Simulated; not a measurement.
Predict the output of the script below (the Python package of the program (0.2.0)).

Contents of `ch5bgeo.xyz`:
```text
9

O    -1.20800    2.37010    0.73580
C    -0.94000    1.42590    0.08120
B     0.05020    0.40740    0.66230
Ge    0.68710   -1.21570   -0.38970
H    -1.35880    1.25640   -0.91980
H     0.54720    0.59860    1.74690
H     1.65540   -2.06360    0.43400
H    -0.60920   -2.06120   -0.68790
H     1.26460   -0.76420   -1.67990
```

The script, `bde.py`:
```python
"""Cost of removing each kind of hydrogen from CH5BGeO, fragments frozen."""

import dft as az


def total_energy(molecule, charge=0, unpaired=0):
    calc = (
        molecule.calculation()
        .basis(gaussian="cc-pVDZ")
        .correlation("mp2")
    )
    if charge:
        calc = calc.charge(charge)
    if unpaired:
        calc = calc.spin("collinear", total=unpaired)
    return calc.run(threads=1, pin="off").report["free_energy_ev"]

def without(molecule, index):
    rest = az.Crystal.molecule()
    for i, site in enumerate(molecule.cartesian_sites):
        if i != index:
            rest = rest.atom(site.symbol, site.position_ang)
    return rest

mol = az.Crystal.molecule_from_extxyz("ch5bgeo.xyz")

whole = total_energy(mol, 0)
hydrogen = total_energy(az.Crystal.molecule().atom("H", (0, 0, 0)), 0, 1)
print(f"E(molecule) = {whole:.5f} eV, E(H) = {hydrogen:.5f} eV")
for index in [4, 5, 8]:
    radical = total_energy(without(mol, index), 0, 1)
    print(f"H{index}: homolysis {(radical + hydrogen - whole):.3f} eV")
```

`python bde.py` gives:
```text
E(molecule) = -60303.24986 eV, E(H) = -13.58606 eV
H4: homolysis 3.641 eV
H5: homolysis 4.411 eV
H8: homolysis 3.352 eV
```

Total energies depend on the basis set; only differences at equal settings carry meaning. The geometry is a force-field or estimated start, not a minimum of this method, and the basis set is short of its limit. All parts are taken at fixed geometry, without zero-point energy. The whole script took 39 s on 1 thread of AMD EPYC 7R43 64-Core Processor (Zen 3) (shared host), peak memory 0.36 GiB.
